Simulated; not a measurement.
# LiScIn: a trial structure relaxed, part 2 of 4

Aim: relax LiScIn from this start, KZnP type (P6_3/mmc, No. 194), and see where it ends.

DFT PBE, scalar-relativistic, plane waves, PAW. The steps go on from the part before.

**3. Rough relaxation on the coarse mesh (candidate A)**

Contents of input.yaml:

```yaml
crystal:
  lattice:
    - [3.789467298, 0.0, 0.0]
    - [-1.894733649, 3.2817749469, 0.0]
    - [0.0, 0.0, 9.3949179152]
  atoms:
    - { symbol: Li, position: [0.0, 0.0, 0.0] }
    - { symbol: Li, position: [0.0, 0.0, 0.5] }
    - { symbol: Sc, position: [0.3333333333, 0.6666666667, 0.75] }
    - { symbol: Sc, position: [0.6666666667, 0.3333333333, 0.25] }
    - { symbol: In, position: [0.3333333333, 0.6666666667, 0.25] }
    - { symbol: In, position: [0.6666666667, 0.3333333333, 0.75] }
basis:
  ecutwfc: 420
kpoints:
  mp_grid: { grid: [6, 6, 2] }
hamiltonian:
  xc: pbe
scf:
  occupations: { method: gaussian, width: 0.1 }
  lower_state_search: "off"
output:
  forces: true
  stress: true
  eigenvalues: true
relax:
  adjacent_minimum: "off"
  f_tol: 0.04
  max_steps: 70
  cell: { stress_tol: 0.4 }
```

Run with:

```bash
$ dft run input.yaml --threads 1 --pin off --max-ram 2560MiB --backend cpu --events-out ev --progress --plain --runs-dir out
```

The log of the run:

```text
Warning: RAYON_NUM_THREADS=1 ignored (pool sized by the plan → 1); use --threads N
Engine: dft, aarch64-unknown-linux-gnu
Pseudopotentials: kind: paw
Pseudopotential: Li, paw, valence charge 3, recommended cutoff 420 eV (normal), Li.paw
Pseudopotential: Sc, paw, valence charge 11, recommended cutoff 420 eV (normal), Sc.paw
Pseudopotential: In, paw, valence charge 13, recommended cutoff 420 eV (normal), In.paw
Functional definition: PBE
  parameter kappa = 0.804
  parameter beta = 0.06672455060314922
  exchange = pbe_x(kappa = kappa, mu = beta*pi^2/3)
  correlation = pbe_c(beta = beta)
Crystal: 6 atoms, lattice volume = 116.837 Å³
Basis set: ecut = 420 eV, 2287 PW (Γ), exchange–correlation on 54×54×128 points (8 copies of the dense FFT grid, shifted against one another)
Bands: 33, of which v1, the nominal top of the filled ones, is band 27 counted from 1 (26 counted from 0)
Symmetry: 24 space group operations
Space group: P63/mmc (ITA 194), of the structure as read, at distance tolerance 4.9e-5 Å
k-points: 14 of 72
Non-local potential: Li, projectors of the file, l = 0: 3, l = 1: 2, l = 2: 1
Non-local potential: Sc, projectors of the file, l = 0: 3, l = 1: 2, l = 2: 3, l = 3: 1
Non-local potential: In, projectors of the file, l = 0: 2, l = 1: 2, l = 2: 2, l = 3: 2
PAW form: soft (Blöchl's): semilocal exchange-correlation on the pseudo side does not see the compensation charge
PAW one-centre angular grid: Li, 110 points (default); XC on 64 Gauss nodes
PAW one-centre angular grid: Sc, 590 points (default); XC on 64 Gauss nodes
PAW one-centre angular grid: In, 590 points (default); XC on 64 Gauss nodes
Initial density: superposition of atomic densities (neutral atoms: chi_scale 0, normalization atom), corrected by the library's trained network
Initial wavefunctions: pseudopotential atomic-orbital guess
Functional: x = pbe(κ = 0.804, μ = 0.2195149727645171), c = pbe(β = 0.06672455060314922)
SCF iter   1: F=—  HF=-15864.100968 eV  |F-HF|=—  |Δ(HF+E_count)|=         —  Δρ=9.42e-3  dr2=9.65e-2  ethr=1.77e-3  ⟨swp⟩=6.4  Hψ=1897  notcnv=0
preconditioner: auto → Kerker (q_TF=auto, 2.399 Å⁻¹)  [metal: Δε(μ)=0.034 eV  Ē_g=11.509 eV  σ=0.100 eV  W_gap=0.19  n_scr=36 (ndim 8)  ℏωp=20.0 eV  f_vac=0.000  D(μ)=5.11/eV (n_scr^D=50)]
SCF iter   2: F=—  HF=-15864.086622 eV  |F-HF|=—  |Δ(HF+E_count)|=   1.43e-2  Δρ=4.43e-3  dr2=1.88e-2  ethr=1.79e-4  ⟨swp⟩=2.0  Hψ=680  notcnv=0  defer=9
SCF iter   3: F=—  HF=-15864.084338 eV  |F-HF|=—  |Δ(HF+E_count)|=   2.28e-3  Δρ=1.20e-3  dr2=2.10e-3  ethr=3.47e-5  ⟨swp⟩=2.0  Hψ=534  notcnv=0  defer=9
SCF iter   4: F=—  HF=-15864.084235 eV  |F-HF|=—  |Δ(HF+E_count)|=   1.04e-4  Δρ=2.97e-4  dr2=2.57e-4  ethr=3.88e-6  ⟨swp⟩=2.0  Hψ=558  notcnv=0  defer=9
SCF iter   5: F=—  HF=-15864.084190 eV  |F-HF|=—  |Δ(HF+E_count)|=   4.49e-5  Δρ=8.00e-5  dr2=8.29e-6  ethr=4.77e-7  ⟨swp⟩=2.0  Hψ=552  notcnv=0  defer=9
SCF iter   6: F=—  HF=-15864.084217 eV  |F-HF|=—  |Δ(HF+E_count)|=   2.76e-5  Δρ=1.90e-5  dr2=4.40e-7  ethr=1.54e-8  ⟨swp⟩=2.0  Hψ=563  notcnv=0  defer=9
SCF iter   7: F=-15864.084218 eV  HF=-15864.084218 eV  |F-HF|=5.26e-9  |Δ(HF+E_count)|=   2.13e-7  Δρ=5.48e-6  dr2=4.73e-8  ethr=1.85e-10  ⟨swp⟩=7.6  Hψ=1977  notcnv=0
SCF 1 converged in 7 iterations: F = -15864.084218 eV  dr2 = 4.73e-8
relax step   1: F+E_penalty+E_count = -15864.08421751 eV  Δ(F+E_penalty+E_count) = +0.000e0 eV  max|allowed force component| = 1.480e-16 eV/Å  Δτ_max = 0.0000 Å  P = +46.419 GPa  Ω = 116.837 Å³  (7 SCF iters, dr2 threshold 1.00e-7 eV, accepted)
Crystal: 6 atoms, lattice volume = 128.370 Å³
Basis set: ecut = 420 eV, 2527 PW (Γ), exchange–correlation on 54×54×128 points (8 copies of the dense FFT grid, shifted against one another)
Initial density: handed on by an earlier stage of this run
Initial wavefunctions: those handed on with the density
iter 1 solved again at ethr=4.72e-4 eV; its pass at ethr=3.10e-3 eV (dr2=2.55e-1 eV) is discarded
SCF iter   1: F=—  HF=-15868.297265 eV  |F-HF|=—  |Δ(HF+E_count)|=         —  Δρ=1.04e-2  dr2=2.53e-1  ethr=4.72e-4  ⟨swp⟩=1.0  Hψ=2562  notcnv=0
preconditioner: auto → Kerker (q_TF=auto, 2.362 Å⁻¹)  [metal: Δε(μ)=0.028 eV  Ē_g=11.462 eV  σ=0.100 eV  W_gap=0.16  n_scr=36 (ndim 8)  ℏωp=19.1 eV  f_vac=0.000  D(μ)=6.21/eV (n_scr^D=50)]
SCF iter   2: F=—  HF=-15868.247526 eV  |F-HF|=—  |Δ(HF+E_count)|=   4.97e-2  Δρ=4.09e-3  dr2=4.78e-2  ethr=4.68e-4  ⟨swp⟩=2.1  Hψ=606  notcnv=0
SCF iter   3: F=—  HF=-15868.235147 eV  |F-HF|=—  |Δ(HF+E_count)|=   1.24e-2  Δρ=1.12e-3  dr2=2.90e-3  ethr=8.86e-5  ⟨swp⟩=2.1  Hψ=626  notcnv=0
SCF iter   4: F=—  HF=-15868.234528 eV  |F-HF|=—  |Δ(HF+E_count)|=   6.19e-4  Δρ=3.15e-4  dr2=2.36e-4  ethr=5.37e-6  ⟨swp⟩=2.2  Hψ=670  notcnv=0
SCF iter   5: F=—  HF=-15868.234475 eV  |F-HF|=—  |Δ(HF+E_count)|=   5.28e-5  Δρ=1.25e-4  dr2=2.47e-5  ethr=4.37e-7  ⟨swp⟩=2.5  Hψ=697  notcnv=0
SCF iter   6: F=—  HF=-15868.234471 eV  |F-HF|=—  |Δ(HF+E_count)|=   3.65e-6  Δρ=3.59e-5  dr2=1.66e-6  ethr=4.57e-8  ⟨swp⟩=2.0  Hψ=702  notcnv=0
SCF iter   7: F=-15868.234472 eV  HF=-15868.234472 eV  |F-HF|=5.38e-10  |Δ(HF+E_count)|=   4.68e-7  Δρ=8.47e-6  dr2=1.31e-7  ethr=1.11e-9  ⟨swp⟩=6.8  Hψ=1895  notcnv=0
SCF 2 converged in 7 iterations: F = -15868.234472 eV  dr2 = 1.31e-7
relax step   2: F+E_penalty+E_count = -15868.23447164 eV  Δ(F+E_penalty+E_count) = -4.150e0 eV  max|allowed force component| = 2.220e-16 eV/Å  Δτ_max = 0.0000 Å  P = +29.192 GPa  Ω = 128.370 Å³  energy of the carried Pulay correction = -3.446e-3 eV  (7 SCF iters, dr2 threshold 6.00e-7 eV, accepted)
Crystal: 6 atoms, lattice volume = 139.399 Å³
Basis set: ecut = 420 eV, 2665 PW (Γ), exchange–correlation on 54×54×128 points (8 copies of the dense FFT grid, shifted against one another)
iter 1 solved again at ethr=4.49e-4 eV; its pass at ethr=3.10e-3 eV (dr2=2.42e-1 eV) is discarded
SCF iter   1: F=—  HF=-15871.070786 eV  |F-HF|=—  |Δ(HF+E_count)|=         —  Δρ=9.77e-3  dr2=2.41e-1  ethr=4.49e-4  ⟨swp⟩=1.0  Hψ=2571  notcnv=0
preconditioner: auto → Kerker (q_TF=auto, 2.329 Å⁻¹)  [metal: Δε(μ)=0.040 eV  Ē_g=11.107 eV  σ=0.100 eV  W_gap=0.23  n_scr=36 (ndim 8)  ℏωp=18.3 eV  f_vac=0.000  D(μ)=8.99/eV (n_scr^D=94)]
SCF iter   2: F=—  HF=-15871.029079 eV  |F-HF|=—  |Δ(HF+E_count)|=   4.17e-2  Δρ=4.28e-3  dr2=5.37e-2  ethr=4.46e-4  ⟨swp⟩=2.2  Hψ=595  notcnv=0
SCF iter   3: F=—  HF=-15871.016570 eV  |F-HF|=—  |Δ(HF+E_count)|=   1.25e-2  Δρ=8.58e-4  dr2=1.73e-3  ethr=9.94e-5  ⟨swp⟩=2.1  Hψ=631  notcnv=0
SCF iter   4: F=—  HF=-15871.016368 eV  |F-HF|=—  |Δ(HF+E_count)|=   2.02e-4  Δρ=2.74e-4  dr2=1.96e-4  ethr=3.21e-6  ⟨swp⟩=2.0  Hψ=794  notcnv=0
SCF iter   5: F=—  HF=-15871.016253 eV  |F-HF|=—  |Δ(HF+E_count)|=   1.15e-4  Δρ=1.02e-4  dr2=3.57e-5  ethr=3.62e-7  ⟨swp⟩=2.5  Hψ=818  notcnv=0
SCF iter   6: F=—  HF=-15871.016249 eV  |F-HF|=—  |Δ(HF+E_count)|=   4.03e-6  Δρ=3.03e-5  dr2=1.43e-6  ethr=6.62e-8  ⟨swp⟩=2.0  Hψ=567  notcnv=0
SCF iter   7: F=-15871.016249 eV  HF=-15871.016249 eV  |F-HF|=2.51e-8  |Δ(HF+E_count)|=   1.47e-7  Δρ=9.42e-6  dr2=1.40e-7  ethr=1.11e-9  ⟨swp⟩=6.4  Hψ=2133  notcnv=0
SCF 3 converged in 7 iterations: F = -15871.016249 eV  dr2 = 1.40e-7
relax step   3: F+E_penalty+E_count = -15871.01624868 eV  Δ(F+E_penalty+E_count) = -2.782e0 eV  max|allowed force component| = 1.126e-16 eV/Å  Δτ_max = 0.0000 Å  P = +17.911 GPa  Ω = 139.399 Å³  energy of the carried Pulay correction = -6.444e-3 eV  (7 SCF iters, dr2 threshold 6.00e-7 eV, accepted)
[... from here on, the SCF cycles and remarks between the steps are left out ...]
relax step   4: F+E_penalty+E_count = -15872.92193959 eV  Δ(F+E_penalty+E_count) = -1.906e0 eV  max|allowed force component| = 1.850e-16 eV/Å  Δτ_max = 0.0000 Å  P = +10.133 GPa  Ω = 149.015 Å³  energy of the carried Pulay correction = -8.843e-3 eV  (7 SCF iters, dr2 threshold 6.00e-7 eV, accepted)
relax step   5: F+E_penalty+E_count = -15874.38495965 eV  Δ(F+E_penalty+E_count) = -1.463e0 eV  max|allowed force component| = 1.634e-16 eV/Å  Δτ_max = 0.0000 Å  P = +3.907 GPa  Ω = 154.443 Å³  energy of the carried Pulay correction = -1.009e-2 eV  (7 SCF iters, dr2 threshold 6.00e-7 eV, accepted)
relax step   6: F+E_penalty+E_count = -15875.14933993 eV  Δ(F+E_penalty+E_count) = -7.644e-1 eV  max|allowed force component| = 8.943e-17 eV/Å  Δτ_max = 0.0000 Å  P = +0.761 GPa  Ω = 153.303 Å³  energy of the carried Pulay correction = -9.774e-3 eV  (6 SCF iters, dr2 threshold 6.00e-7 eV, accepted)
relax step   7: F+E_penalty+E_count = -15875.75814307 eV  Δ(F+E_penalty+E_count) = -6.088e-1 eV  max|allowed force component| = 1.018e-16 eV/Å  Δτ_max = 0.0000 Å  P = -0.845 GPa  Ω = 148.230 Å³  energy of the carried Pulay correction = -8.512e-3 eV  (6 SCF iters, dr2 threshold 6.00e-7 eV, accepted)
relax step   8: F+E_penalty+E_count = -15876.35769172 eV  Δ(F+E_penalty+E_count) = -5.995e-1 eV  max|allowed force component| = 4.626e-17 eV/Å  Δτ_max = 0.0000 Å  P = -1.861 GPa  Ω = 142.050 Å³  energy of the carried Pulay correction = -6.924e-3 eV  (6 SCF iters, dr2 threshold 6.00e-7 eV, accepted)
relax step   9: F+E_penalty+E_count = -15876.94597948 eV  Δ(F+E_penalty+E_count) = -5.883e-1 eV  max|allowed force component| = 7.401e-17 eV/Å  Δτ_max = 0.0000 Å  P = -2.175 GPa  Ω = 134.987 Å³  energy of the carried Pulay correction = -5.025e-3 eV  (6 SCF iters, dr2 threshold 6.00e-7 eV, accepted)
relax step  10: F+E_penalty+E_count = -15877.42748255 eV  Δ(F+E_penalty+E_count) = -4.815e-1 eV  max|allowed force component| = 1.449e-16 eV/Å  Δτ_max = 0.0000 Å  P = -1.207 GPa  Ω = 127.003 Å³  energy of the carried Pulay correction = -2.755e-3 eV  (6 SCF iters, dr2 threshold 6.00e-7 eV, accepted)
relax step  11: F+E_penalty+E_count = -15877.58103968 eV  Δ(F+E_penalty+E_count) = -1.536e-1 eV  max|allowed force component| = 1.245e-16 eV/Å  Δτ_max = 0.0000 Å  P = +1.264 GPa  Ω = 119.014 Å³  energy of the carried Pulay correction = -3.340e-4 eV  (6 SCF iters, dr2 threshold 6.00e-7 eV, accepted)
relax step  12: F+E_penalty+E_count = -15877.59024790 eV  Δ(F+E_penalty+E_count) = -9.208e-3 eV  max|allowed force component| = 9.252e-17 eV/Å  Δτ_max = 0.0000 Å  P = -0.875 GPa  Ω = 122.238 Å³  energy of the carried Pulay correction = -1.320e-3 eV  (6 SCF iters, dr2 threshold 6.00e-7 eV, accepted)
relax step  13: F+E_penalty+E_count = -15877.59394321 eV  Δ(F+E_penalty+E_count) = -3.695e-3 eV  max|allowed force component| = 6.322e-17 eV/Å  Δτ_max = 0.0000 Å  P = +0.001 GPa  Ω = 121.243 Å³  energy of the carried Pulay correction = -1.021e-3 eV  (6 SCF iters, dr2 threshold 6.00e-7 eV, accepted)
relax step  14: F+E_penalty+E_count = -15878.02728526 eV  Δ(F+E_penalty+E_count) = -4.333e-1 eV  max|allowed force component| = 7.401e-17 eV/Å  Δτ_max = 0.0000 Å  P = +4.788 GPa  Ω = 121.243 Å³  stress off target by 7.13e0 GPa  SCF on the basis re-selected at this cell (its energy is not comparable with the rows above)  (7 SCF iters)
relax step  15: F+E_penalty+E_count = -15878.21230887 eV  Δ(F+E_penalty+E_count) = -1.850e-1 eV  max|allowed force component| = 4.472e-17 eV/Å  Δτ_max = 0.0000 Å  P = +2.003 GPa  Ω = 126.877 Å³  energy of the carried Pulay correction = -9.085e-4 eV  (6 SCF iters, dr2 threshold 6.00e-7 eV, accepted)
relax step  16: F+E_penalty+E_count = -15878.25975153 eV  Δ(F+E_penalty+E_count) = -4.744e-2 eV  max|allowed force component| = 5.474e-17 eV/Å  Δτ_max = 0.0000 Å  P = +0.326 GPa  Ω = 131.148 Å³  energy of the carried Pulay correction = -1.554e-3 eV  (6 SCF iters, dr2 threshold 6.00e-7 eV, accepted)
relax step  17: F+E_penalty+E_count = -15878.26103275 eV  Δ(F+E_penalty+E_count) = -1.281e-3 eV  max|allowed force component| = 7.401e-17 eV/Å  Δτ_max = 0.0000 Å  P = +0.027 GPa  Ω = 132.006 Å³  energy of the carried Pulay correction = -1.679e-3 eV  (6 SCF iters, dr2 threshold 5.61e-7 eV, accepted)
Basis set: ecut = 420 eV, 2593 PW (Γ), exchange–correlation on 72×72×80 points (8 copies of the dense FFT grid, shifted against one another)
iter 1 solved again at ethr=3.47e-8 eV; its pass at ethr=3.10e-3 eV (dr2=1.87e-5 eV) is discarded
SCF iter   1: F=—  HF=-15878.262191 eV  |F-HF|=—  |Δ(HF+E_count)|=         —  Δρ=1.83e-4  dr2=3.50e-6  ethr=3.47e-8  ⟨swp⟩=3.4  Hψ=3148  notcnv=0
preconditioner: auto → Kerker (q_TF=auto, 2.351 Å⁻¹)  [metal: Δε(μ)=0.091 eV  Ē_g=10.497 eV  σ=0.100 eV  W_gap=0.45  n_scr=22 (ndim 8)  ℏωp=18.8 eV  f_vac=0.000  D(μ)=4.24/eV (n_scr^D=22)]
SCF iter   2: F=—  HF=-15878.262332 eV  |F-HF|=—  |Δ(HF+E_count)|=   1.41e-4  Δρ=9.17e-5  dr2=7.89e-7  ethr=6.49e-9  ⟨swp⟩=2.0  Hψ=775  notcnv=0
SCF iter   3: F=—  HF=-15878.262381 eV  |F-HF|=—  |Δ(HF+E_count)|=   4.97e-5  Δρ=1.53e-5  dr2=5.93e-8  ethr=1.46e-9  ⟨swp⟩=2.0  Hψ=814  notcnv=0
iter 4 did not close the SCF: its close was put off for the readings that it lacked (scf_convergence_deferred on its scf_iter line)
SCF iter   4: F=-15878.262383 eV  HF=-15878.262383 eV  |F-HF|=5.19e-9  |Δ(HF+E_count)|=   1.09e-6  Δρ=1.24e-6  dr2=2.12e-9  ethr=1.10e-10  ⟨swp⟩=2.0  Hψ=816  notcnv=0
iter 5 did not close the SCF: its close was put off for the readings that it lacked (scf_convergence_deferred on its scf_iter line)
SCF iter   5: F=-15878.262383 eV  HF=-15878.262383 eV  |F-HF|=2.60e-10  |Δ(HF+E_count)|=   6.06e-9  Δρ=3.87e-7  dr2=3.81e-10  ethr=3.92e-12  ⟨swp⟩=2.3  Hψ=649  notcnv=0
SCF iter   6: F=-15878.262383 eV  HF=-15878.262383 eV  |F-HF|=1.82e-11  |Δ(HF+E_count)|=  1.13e-10  Δρ=1.21e-7  dr2=3.46e-11  ethr=1.00e-12  ⟨swp⟩=2.0  Hψ=1311  notcnv=0
SCF 18 converged in 6 iterations: F = -15878.262383 eV  dr2 = 3.46e-11
relax step  18: F+E_penalty+E_count = -15878.26238251 eV  Δ(F+E_penalty+E_count) = -1.350e-3 eV  max|allowed force component| = 9.329e-17 eV/Å  Δτ_max = 0.0000 Å  P = +0.018 GPa  Ω = 132.006 Å³  stress off target by 3.07e-2 GPa  SCF on the basis re-selected at this cell (its energy is not comparable with the rows above)  (6 SCF iters)
basis re-selected at this cell: Δ(F+E_penalty+E_count) = -1.350e-3 eV, ΔP = -0.008 GPa vs the last step (what re-selecting the basis moved, of the pressure what is left beyond the Pulay correction that the steps carried, after the strain that the cell walked since its last selection, with what the two solves' SCF thresholds leave and, on support functions, any second-order correction that the steps lacked; it is no measure of the basis error at this ecutwfc). The dense FFT grid was sized anew with the basis: this SCF ran on 36×36×40 points, the steps before it on 36×36×45, so part of this shift can come from that change (see relax.cell in the input reference). This SCF's stress stands 3.07e-2 GPa from its target on what of the cell is left free (relax.cell.stress_tol is 4.00e-1 GPa) and its largest allowed force component is 9.33e-17 eV/Å (relax.f_tol is 4.00e-2 eV/Å): within both
SCF converged after 6 iterations
Free energy (F): -15878.262383 eV
Harris-Foulkes:  -15878.262383 eV  (|F-HF|=1.82e-11)
Internal energy: -15878.241155 eV  (E = F + TS)
E sigma→0 (E₀):  -15878.251769 eV
Entropy (-TS):   -0.021227 eV (-3.538 meV/atom)
Fermi energy:    7.704161 eV
--- Per-component energies (eV) ---
  E_band       = -618.441734
  E_kinetic    = 1050.820169
  E_local      = -4586.227557  (includes V_loc(G=0)·N_el)
  E_nonlocal   = 829.977358
  E_hartree    = 1715.924401
  E_xc         = -662.364873
  E_vxc        = -486.646500  (∫ρ·V_xc dr)
  E_paw        = -10258.586421  (= ΣΔE_a)
  E_vpaw       = -858.214009  (= ΣTr[D̂ρ^β])
  E_aug_tail   = 0.000102  (compensation charges beyond the density's cutoff)
  E_ewald      = -3967.784334
  E_smearing   = -0.021227  (= −TS)
  E_closure    = 0.000000  (closes the sum)
  Σ components = -15878.262383   (vs F -15878.262383, Δ=0.00e0)
--- Forces (eV/Å), atoms counted from 1 ---
  atom   1  Li     0.00000000     0.00000000     0.00000000
  atom   2  Li    -0.00000000    -0.00000000     0.00000000
  atom   3  Sc    -0.00000000    -0.00000000     0.00000000
  atom   4  Sc    -0.00000000     0.00000000     0.00000000
  atom   5  In    -0.00000000    -0.00000000     0.00000000
  atom   6  In     0.00000000     0.00000000     0.00000000
  max |Σ_I F_I| component: 2.08e-17 eV/Å
--- Stress (GPa, compression-positive) ---
        0.030680       0.000000       0.000000
        0.000000       0.030680       0.000000
        0.000000       0.000000      -0.006329
  P = ⅓ Tr σ = 0.0183 GPa (0.183 kbar)
--- Band table (eV; the first three rows and the last of 14) ---
  k-point 0: bands = ["-42.0948", "-42.0927", "-38.2261", "-38.2182", "-20.7464", "-20.7464", "-20.7373", "-20.7373", "-20.7079", "-20.6843", "-6.2068", "-6.1986", "-6.1515", "-6.1515", "-6.1495", "-6.1495", "-6.1429", "-6.1429", "-6.0856", "-6.0856", "0.6721", "3.1455", "5.9635", "7.0813", "7.0813", "7.2164", "7.2164", "8.7217", "8.7217", "9.1574", "9.4314", "9.4314", "9.6265"]
  k-point 1: bands = ["-42.0937", "-42.0937", "-38.2222", "-38.2222", "-20.7419", "-20.7419", "-20.7419", "-20.7419", "-20.6987", "-20.6987", "-6.1811", "-6.1811", "-6.1590", "-6.1590", "-6.1590", "-6.1590", "-6.1035", "-6.1035", "-6.1035", "-6.1035", "1.6833", "1.6833", "6.9745", "6.9745", "6.9745", "6.9745", "7.2067", "7.2067", "9.4637", "9.4637", "9.4637", "9.4637", "10.6499"]
  k-point 2: bands = ["-42.0947", "-42.0928", "-38.2261", "-38.2182", "-20.7468", "-20.7466", "-20.7382", "-20.7369", "-20.7065", "-20.6857", "-6.2053", "-6.1969", "-6.1584", "-6.1552", "-6.1496", "-6.1469", "-6.1461", "-6.1415", "-6.0880", "-6.0832", "0.8596", "3.1947", "6.0766", "6.3727", "6.8635", "7.1007", "7.6328", "8.3839", "8.5403", "9.3125", "9.6084", "9.6390", "9.9683"]
  k-point 13: bands = ["-42.0936", "-42.0936", "-38.2222", "-38.2222", "-20.7459", "-20.7459", "-20.7424", "-20.7424", "-20.6966", "-20.6966", "-6.1728", "-6.1728", "-6.1643", "-6.1643", "-6.1590", "-6.1590", "-6.1150", "-6.1150", "-6.1111", "-6.1111", "2.8058", "2.8058", "5.0389", "5.0389", "5.9763", "5.9763", "8.0507", "8.0507", "8.7893", "8.7893", "9.3362", "9.3362", "9.8793"]
--- Relaxed structure (16 steps of the walk, 16 accepted, 2 SCFs on fresh bases) ---
  F+E_penalty+E_count = -15878.26238251 eV   max|allowed force component| = 9.329e-17 eV/Å   (the final SCF, on the basis selected at the relaxed cell)
  cell:  # Å, volume = 132.0056 Å³
    - [5.051935136507539, 5.63786785253576e-34, 0.0]
    - [-2.5259675682537694, 4.375104166486735, 0.0]
    - [0.0, 0.0, 5.97236083256644]
  atoms:
    - { symbol: Li, position: [-1.2719798934766355e-34, -1.0073855184919827e-35, -7.885355345003244e-37] }
    - { symbol: Li, position: [-2.1162827705916779e-35, 1.2468146935570867e-35, 0.5] }
    - { symbol: Sc, position: [0.33333333333333337, 0.6666666666666667, 0.75] }
    - { symbol: Sc, position: [0.6666666666666667, 0.33333333333333337, 0.25] }
    - { symbol: In, position: [0.33333333333333337, 0.6666666666666667, 0.25] }
    - { symbol: In, position: [0.6666666666666667, 0.33333333333333337, 0.75] }
```

It took 79 s on 1 thread of Arm Neoverse V1, shared host; peak memory 0.41 GiB.

Step by step:

```
step  energy from step 1 (eV/cell)  largest force component (eV/Å)  pressure (GPa)  volume (Å³)
   1                        0.0000                          0.0000           46.42       116.84
   2                       -4.1503                          0.0000           29.19       128.37
   3                       -6.9320                          0.0000           17.91       139.40
   4                       -8.8377                          0.0000           10.13       149.02
   5                      -10.3007                          0.0000            3.91       154.44
   6                      -11.0651                          0.0000            0.76       153.30
   7                      -11.6739                          0.0000           -0.84       148.23
   8                      -12.2735                          0.0000           -1.86       142.05
   9                      -12.8618                          0.0000           -2.18       134.99
  10                      -13.3433                          0.0000           -1.21       127.00
  11                      -13.4968                          0.0000            1.26       119.01
  12                      -13.5060                          0.0000           -0.87       122.24
  13                      -13.5097                          0.0000            0.00       121.24
  14                      -13.9431                          0.0000            4.79       121.24
  15                      -14.1281                          0.0000            2.00       126.88
  16                      -14.1755                          0.0000            0.33       131.15
  17                      -14.1768                          0.0000            0.03       132.01
  18                      -14.1782                          0.0000            0.02       132.01
```

Step 1 is the start. Steps 14, 18 each repeat the geometry before them on a plane-wave basis chosen anew, so the energy can jump there without any move.

|  | before | after | change |
| --- | --- | --- | --- |
| a (Å) | 3.789 | 5.052 | +33.3 % |
| b (Å) | 3.789 | 5.052 | +33.3 % |
| c (Å) | 9.395 | 5.972 | -36.4 % |
| volume (Å³/atom) | 19.47 | 22.00 | +13.0 % |
| shortest distance (Å) | 2.188 | 2.917 | +33.3 % |
| space group (0.01 Å) | P6_3/mmc | P6_3/mmc | same |

Forces and stress were held to the start's 24 operations: a distortion of lower symmetry was not tested.

[end of part 2 of 4]
